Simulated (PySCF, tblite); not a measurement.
# GaGeH5O: infrared bands, NMR shifts, spin-spin couplings, electronic excitations, core binding energies and K edges in gas and solvents, part 2 of 2

tblite 0.8.0 and PySCF 2.14.0. Atoms count from 0. Earlier steps stand in the parts before.

### Step 9. Core-electron binding energies: SCAN, X2C

What the job is given:

```
{"job": {"kind": "xps"}, "charge": 0, "multiplicity": 1}
Ga     1.930440    -0.134016    -0.159287
O      0.174176     0.056901    -0.176677
Ge    -1.575271     0.177202    -0.151391
H      2.736883     1.089345     0.388190
H      2.474270    -1.498567    -0.696755
H     -2.124344    -0.309269    -1.507896
H     -2.111615    -0.707612     0.992099
H     -1.971129     1.649513     0.083501
```

Level: delta-SCF UKS SCAN, pcX-2 on the ionised atom, pcseg-1 elsewhere, spin-free X2C.

Output:

```text
ground state, core basis on atom 1 (O), 124 functions
  cycle   1  E = -4111.76953532  |g| = 1.01e+00
  cycle   2  E = -4109.64129636  |g| = 2.94e+00
  cycle   3  E = -4111.93343709  |g| = 2.57e-01
  cycle   4  E = -4111.95111054  |g| = 1.07e-01
  cycle   5  E = -4111.95445951  |g| = 1.65e-02
  cycle   6  E = -4111.95453020  |g| = 4.18e-03
  cycle   7  E = -4111.95452988  |g| = 1.36e-03
  cycle   8  E = -4111.95452905  |g| = 1.39e-04
  E(ground) = -4112.34188686 Eh
hole in O 1s of atom 1
  cycle   1  E = -4091.37883576  |g| = 2.24e+00
  cycle   2  E = -4090.86499250  |g| = 2.26e+00
  cycle   3  E = -4092.18989116  |g| = 3.86e-01
  cycle   4  E = -4092.23204566  |g| = 7.72e-02
  cycle   5  E = -4092.23459690  |g| = 1.85e-02
  cycle   6  E = -4092.23479900  |g| = 4.24e-03
  cycle   7  E = -4092.23480274  |g| = 1.37e-03
  cycle   8  E = -4092.23480520  |g| = 2.68e-04
  E(ion) = -4092.62443766 Eh   <S^2> = 0.7638   hole on atom = 1.000   binding energy = 536.539 eV
```

Wall time 6.1 s (1 thread of Arm Neoverse N1, shared host); peak memory 0.53 GiB.

Binding energies by hole, beside the orbital energy of the ground state; the difference holds orbital relaxation and, for a density functional, its self-interaction error:

```
     hole  stands for              environment  ΔSCF (eV)  −ε (eV)   ⟨S²⟩
O1s on O1          O1  oxygen bonded to Ga, Ge     536.54    515.9  0.764
```

### Step 10. Nuclear shieldings: PBE0/pcSseg-1 in acetone

The job, as its differences from that of step 9:

```diff
@@ -1,2 +1,2 @@
-{"job": {"kind": "xps"}, "charge": 0, "multiplicity": 1}
+{"job": {"kind": "nmr", "xc": "PBE0", "basis": "pcSseg-1", "solvent": "acetone", "pop": true}, "charge": 0, "multiplicity": 1}
 Ga     1.930440    -0.134016    -0.159287
```

Level: GIAO PBE0/pcSseg-1 NMR shielding, non-relativistic, IEF-PCM acetone.

Output:

```text
coarse grid: 32376 points
cycle   1  E = -4078.8474984290  dE = -1.126e+00  |g| = 1.521e+00  |ddm| = 2.799e+00
cycle   2  E = -4078.1064351848  dE =  7.411e-01  |g| = 2.409e+00  |ddm| = 2.202e+00
cycle   3  E = -4079.0184117257  dE = -9.120e-01  |g| = 5.714e-01  |ddm| = 1.881e+00
cycle   4  E = -4079.0748150609  dE = -5.640e-02  |g| = 9.511e-02  |ddm| = 3.596e-01
cycle   5  E = -4079.0755377104  dE = -7.226e-04  |g| = 2.353e-02  |ddm| = 6.045e-02
cycle   6  E = -4079.0755860356  dE = -4.833e-05  |g| = 9.584e-03  |ddm| = 1.655e-02
cycle   7  E = -4079.0755936249  dE = -7.589e-06  |g| = 7.080e-04  |ddm| = 4.450e-03
final grid: 64400 points
cycle   8  E = -4079.0755989480  dE = -2.916e-08  |g| = 8.750e-04  |ddm| = 1.477e-03
cycle   9  E = -4079.0755987020  dE =  2.459e-07  |g| = 1.510e-03  |ddm| = 1.497e-03
cycle  10  E = -4079.0755990793  dE = -3.773e-07  |g| = 1.422e-04  |ddm| = 9.268e-04
cycle  11  E = -4079.0755990833  dE = -3.958e-09  |g| = 4.103e-05  |ddm| = 1.335e-04
cycle  12  E = -4079.0755990834  dE = -1.137e-10  |g| = 4.930e-06  |ddm| = 1.688e-05
converged SCF energy = -4079.0755990834

GIAO shielding tensors (ppm)
atom      isotropic    diamagn.    paramagn.     s11        s22        s33       span
  0 Ga    1389.085    2638.396   -1249.311   1263.589   1274.801   1628.864    365.275
  1 O      268.116     408.940    -140.824    169.496    209.309    425.542    256.046
  2 Ge    1408.615    2754.575   -1345.961   1281.138   1296.816   1647.891    366.753
  3 H       26.032      27.801      -1.768     20.264     20.651     37.182     16.918
  4 H       26.019      27.792      -1.773     20.234     20.666     37.158     16.923
  5 H       25.845      27.423      -1.578     19.433     21.959     36.144     16.711
  6 H       25.872      27.609      -1.738     19.417     22.003     36.195     16.777
  7 H       25.818      27.470      -1.652     19.436     21.928     36.090     16.654
```

It took 18 s on 1 thread of Arm Neoverse N1, shared host; peak memory 0.72 GiB.

In short: δ Ga0 304, O1 74.6, Ge2 -79, H5 5.40, H3 5.22 ppm (means over like atoms).

### Step 11. NMR shieldings: PBE0/pcSseg-1 in acetonitrile

The job, as its differences from that of step 10:

```diff
@@ -1,2 +1,2 @@
-{"job": {"kind": "nmr", "xc": "PBE0", "basis": "pcSseg-1", "solvent": "acetone", "pop": true}, "charge": 0, "multiplicity": 1}
+{"job": {"kind": "nmr", "xc": "PBE0", "basis": "pcSseg-1", "solvent": "acetonitrile", "pop": false}, "charge": 0, "multiplicity": 1}
 Ga     1.930440    -0.134016    -0.159287
```

Level: GIAO PBE0/pcSseg-1 NMR shielding, non-relativistic, IEF-PCM acetonitrile.

Output:

```text
coarse grid: 32376 points
cycle   1  E = -4078.8477604992  dE = -1.127e+00  |g| = 1.521e+00  |ddm| = 2.799e+00
cycle   2  E = -4078.1111128400  dE =  7.366e-01  |g| = 2.405e+00  |ddm| = 2.200e+00
cycle   3  E = -4079.0189752135  dE = -9.079e-01  |g| = 5.695e-01  |ddm| = 1.877e+00
cycle   4  E = -4079.0749619106  dE = -5.599e-02  |g| = 9.491e-02  |ddm| = 3.580e-01
cycle   5  E = -4079.0756806978  dE = -7.188e-04  |g| = 2.339e-02  |ddm| = 6.011e-02
cycle   6  E = -4079.0757282567  dE = -4.756e-05  |g| = 9.522e-03  |ddm| = 1.641e-02
cycle   7  E = -4079.0757357496  dE = -7.493e-06  |g| = 6.992e-04  |ddm| = 4.451e-03
final grid: 64400 points
cycle   8  E = -4079.0757410719  dE = -2.809e-08  |g| = 8.701e-04  |ddm| = 1.467e-03
cycle   9  E = -4079.0757408249  dE =  2.471e-07  |g| = 1.507e-03  |ddm| = 1.491e-03
cycle  10  E = -4079.0757412021  dE = -3.772e-07  |g| = 1.384e-04  |ddm| = 9.245e-04
cycle  11  E = -4079.0757412059  dE = -3.733e-09  |g| = 4.043e-05  |ddm| = 1.304e-04
cycle  12  E = -4079.0757412060  dE = -1.328e-10  |g| = 4.907e-06  |ddm| = 1.670e-05
converged SCF energy = -4079.0757412060

GIAO shielding tensors (ppm)
atom      isotropic    diamagn.    paramagn.     s11        s22        s33       span
  0 Ga    1390.036    2638.371   -1248.335   1265.279   1274.990   1629.838    364.559
  1 O      268.621     408.945    -140.324    170.292    210.089    425.482    255.190
  2 Ge    1408.568    2754.575   -1346.007   1281.171   1296.741   1647.791    366.620
  3 H       26.041      27.807      -1.766     20.272     20.661     37.190     16.918
  4 H       26.028      27.798      -1.770     20.242     20.675     37.166     16.923
  5 H       25.846      27.422      -1.576     19.433     21.959     36.145     16.712
  6 H       25.871      27.607      -1.736     19.417     22.002     36.195     16.778
  7 H       25.819      27.469      -1.650     19.436     21.929     36.092     16.656
```

Run time: 15 s. Hardware: 1 thread of Arm Neoverse N1, shared host; peak memory 0.72 GiB.

Key values: δ Ga0 303, O1 74.4, Ge2 -79, H5 5.39, H3 5.21 ppm (means over like atoms).

### Step 12. TDDFT and polarisability: CAM-B3LYP/def2-SVPD in acetone

The job, as its differences from that of step 11:

```diff
@@ -1,2 +1,2 @@
-{"job": {"kind": "nmr", "xc": "PBE0", "basis": "pcSseg-1", "solvent": "acetonitrile", "pop": false}, "charge": 0, "multiplicity": 1}
+{"job": {"kind": "uv", "xc": "CAM-B3LYP", "basis": "def2-SVPD", "solvent": "acetone", "nstates": 6, "ntriplets": 0}, "charge": 0, "multiplicity": 1}
 Ga     1.930440    -0.134016    -0.159287
```

Level: TDDFT CAM-B3LYP/def2-SVPD, vertical, IEF-PCM acetone (non-equilibrium linear response), core orbitals frozen in the response.

Output:

```text
coarse grid: 32376 points
cycle   1  E = -4079.5927345707  dE = -1.088e+00  |g| = 1.016e+00  |ddm| = 4.066e+00
cycle   2  E = -4079.2733884492  dE =  3.193e-01  |g| = 1.649e+00  |ddm| = 2.795e+00
cycle   3  E = -4079.7541691877  dE = -4.808e-01  |g| = 1.786e-01  |ddm| = 1.570e+00
cycle   4  E = -4079.7588798181  dE = -4.711e-03  |g| = 5.160e-02  |ddm| = 2.577e-01
cycle   5  E = -4079.7591941834  dE = -3.144e-04  |g| = 7.656e-03  |ddm| = 7.439e-02
cycle   6  E = -4079.7592028917  dE = -8.708e-06  |g| = 3.283e-03  |ddm| = 1.829e-02
cycle   7  E = -4079.7592044143  dE = -1.523e-06  |g| = 4.284e-04  |ddm| = 6.268e-03
final grid: 64400 points
cycle   8  E = -4079.7591934912  dE = -5.714e-08  |g| = 3.500e-04  |ddm| = 1.549e-03
cycle   9  E = -4079.7591934764  dE =  1.477e-08  |g| = 4.898e-04  |ddm| = 7.236e-04
cycle  10  E = -4079.7591935171  dE = -4.070e-08  |g| = 5.500e-05  |ddm| = 3.765e-04
cycle  11  E = -4079.7591935177  dE = -5.630e-10  |g| = 2.133e-05  |ddm| = 8.851e-05
converged SCF energy = -4079.7591935177

Static polarisability (au): isotropic 84.212, principal 72.356 87.692 92.587

Singlet excitations
state   eV       nm        f      main configurations
  1   5.4499    227.5   0.00012   H->L 0.94
  2   6.4995    190.8   0.01634   H->L+1 0.75, H->L+2 0.16
  3   6.8280    181.6   0.15320   H-1->L 0.91
  4   6.9847    177.5   0.00872   H-1->L+1 0.77, H-1->L+2 0.17
  5   7.0541    175.8   0.00090   H-2->L 0.81, H-5->L 0.14
  6   7.2578    170.8   0.22844   H->L+2 0.75, H->L+1 0.16
```

Run time: 21 s. Hardware: 1 thread of Arm Neoverse N1, shared host; peak memory 0.78 GiB.

Key values: HOMO -9.05 eV, LUMO 0.06 eV; lowest singlet 5.45 eV.

### Step 13. K-edge absorption: BHandHLYP/def2-SVPD+aug-pcX-1+pcseg-1

The job, as its differences from that of step 12:

```diff
@@ -1,2 +1,2 @@
-{"job": {"kind": "uv", "xc": "CAM-B3LYP", "basis": "def2-SVPD", "solvent": "acetone", "nstates": 6, "ntriplets": 0}, "charge": 0, "multiplicity": 1}
+{"job": {"kind": "xas", "xc": "BHandHLYP", "basis": {"default": "aug-pcX-1", "H": "pcseg-1", "Ga": "def2-SVPD", "Ge": "def2-SVPD"}}, "charge": 0, "multiplicity": 1}
 Ga     1.930440    -0.134016    -0.159287
```

With the program's defaults for keys left out, this is: core-valence-separated TDA BHandHLYP/aug-pcX-1 H:pcseg-1 Ga:def2-SVPD Ge:def2-SVPD, K edges, non-relativistic, gas phase.

Output:

```text
coarse grid: 32376 points
cycle   1  E = -4079.3632674847  dE = -1.127e+00  |g| = 8.969e-01  |ddm| = 3.451e+00
cycle   2  E = -4079.1430700478  dE =  2.202e-01  |g| = 1.400e+00  |ddm| = 1.638e+00
cycle   3  E = -4079.4961046806  dE = -3.530e-01  |g| = 1.281e-01  |ddm| = 9.801e-01
cycle   4  E = -4079.4985609312  dE = -2.456e-03  |g| = 4.827e-02  |ddm| = 1.621e-01
cycle   5  E = -4079.4988013154  dE = -2.404e-04  |g| = 4.483e-03  |ddm| = 4.673e-02
cycle   6  E = -4079.4988055024  dE = -4.187e-06  |g| = 2.262e-03  |ddm| = 9.965e-03
final grid: 64400 points
cycle   7  E = -4079.4987960415  dE = -1.711e-07  |g| = 2.245e-03  |ddm| = 5.353e-03
cycle   8  E = -4079.4987960429  dE = -1.371e-09  |g| = 2.282e-03  |ddm| = 5.084e-03
cycle   9  E = -4079.4987965356  dE = -4.928e-07  |g| = 6.457e-05  |ddm| = 2.536e-03
cycle  10  E = -4079.4987965363  dE = -6.839e-10  |g| = 2.056e-05  |ddm| = 8.704e-05
converged SCF energy = -4079.4987965363

O K edge
   eV          f      from atoms
  530.236   0.01626   O1
  531.157   0.00131   O1
  532.317   0.03536   O1
  532.990   0.00051   O1
  533.526   0.01452   O1
  533.707   0.00596   O1
  534.028   0.00425   O1
  534.218   0.00108   O1
```

It took 8.2 s on 1 thread of Arm Neoverse N1, shared host; peak memory 0.59 GiB.

### Step 14. Comparing the runs: NMR shifts

Shifts (ppm), means over like atoms, with basis size and wall time:

```
                          run    H3    H5  Ga0    O1   Ge2  functions  time
                PBE0/pcSseg-1  5.48  5.44  348  82.0   -79        124  19 s
                WP04/pcSseg-2  4.90  4.78  254  70.4  -109        232  42 s
     PBE0/pcSseg-1 in acetone  5.22  5.40  304  74.6   -79        124  18 s
PBE0/pcSseg-1 in acetonitrile  5.21  5.39  303  74.4   -79        124  15 s
```

The continuum's effect on the ground state:

```
     solvent      ε  polarisation energy (Eh)  μ (D)
     acetone  20.49                   -0.0041   0.24
acetonitrile  35.69                   -0.0043   0.24
```

### Step 15. Comparing the runs: electronic excitations

Excitations and ground-state properties, with basis size and wall time:

```
                           run  lowest singlet (eV)  brightest (eV)      f  gap (eV)  α (Å³)  μ (D)  functions  time
           CAM-B3LYP/def2-SVPD                 5.18            7.29  0.143      8.80    9.59   0.28        139  88 s
CAM-B3LYP/def2-SVPD in acetone                 5.45            7.26  0.228      9.11   12.48   0.36        139  21 s
```

### Step 16. What came out

What follows sums up all 2 parts.

```
                                                              quantity                                                  value
                             strongest single infrared mode (GFN2-xTB)                                   660 cm⁻¹, 981 km/mol
                                          zero-point energy (GFN2-xTB)                                          22.2 kcal/mol
                                                           point group                                                     C1
                                  rotational constants (main isotopes)                                  48.24, 1.07, 1.06 GHz
1H shifts against TMS (PBE0/pcSseg-1, means over atoms taken as alike)                                         5.48, 5.44 ppm
                             71Ga shifts against GaH4- (PBE0/pcSseg-1)                                                348 ppm
                                17O shifts against H2O (PBE0/pcSseg-1)                                               82.0 ppm
                             73Ge shifts against GeMe4 (PBE0/pcSseg-1)                                                -79 ppm
                  largest coupling of the table (B3LYP/pcSseg-1+pcJ-1)                                2J(H,H) H3–H4, 100.2 Hz
                                  lowest singlet (CAM-B3LYP/def2-SVPD)                            5.18 eV (239 nm), f = 0.000
                              brightest single state of those computed                            state 6, 7.29 eV, f = 0.143
                                                        lowest triplet                                                4.88 eV
                                     vertical ionisation energy (ΔSCF)                                                9.91 eV
                                     vertical electron affinity (ΔSCF)       -0.46 eV (unbound: the value hangs on the basis)
                                      O1s binding energies, SCAN/pcX-2                                           O1 536.54 eV
                                                              O K edge  first line 530.24 eV, strongest 532.32 eV (f = 0.035)
                        range of the shift of Ga0 (PBE0/pcSseg-1 runs)                                         303 to 348 ppm
                                           range of the lowest singlet                                        5.18 to 5.45 eV
```

**Reading.** Relaxing lowered the energy by 1.276 eV in 63 steps; the close pair that moved most is Ga0–O1, from 2.075 to 1.726 Å (GFN2-xTB). All 18 modes are real, so the xTB geometry is a minimum. The strongest single mode, at 660 cm⁻¹, has its largest shares on O1, H4 and H3 (the list is cut at 3 atoms). GFN2-xTB is a fitted tight-binding method: band positions and strengths are rough. Its intensities can rank the bands wrongly. The optimisation took 4 steps and gained 0.098 eV; among the close pairs (by a distance rule), Ge2–H5 changed most, from 1.489 to 1.542 Å (PBE0/def2-SVP). No frequency check was run at this level, so the end point may be a saddle. In the run at B3LYP/pcSseg-1+pcJ-1, the largest coupling of the table is H3–H4, 100.2 Hz, of which the Fermi-contact term gives 105.2 Hz. The lowest singlet, at 5.18 eV, is HOMO→LUMO 0.94 and is dark; of the 10 states computed, the strongest absorption comes from state 6 at 7.29 eV. The lowest triplet lies 0.31 eV below the lowest singlet (triplets in Tamm-Dancoff, singlets in full TDDFT). At the O edge the strongest single line lifts a 1s electron of O1 into several orbitals, led by LUMO+3 (weight 0.33), 2.1 eV above the first line. Absolute edge energies from this method are off by several eV; spacings are better. The continuum holds electrostatics alone: no hydrogen bonds to the solvent, and the gas-phase geometry is kept. The lowest singlet runs from 5.18 eV (CAM-B3LYP/def2-SVPD) to 5.45 eV (CAM-B3LYP/def2-SVPD in acetone), while the orbital gap spans 8.80 to 9.11 eV. The lowest state need not be the same one in every run. The runs solved for a few states only, so the brightest column depends on that window. Spin-orbit coupling is left out, which matters for shieldings and couplings at and beside the heavy atoms.
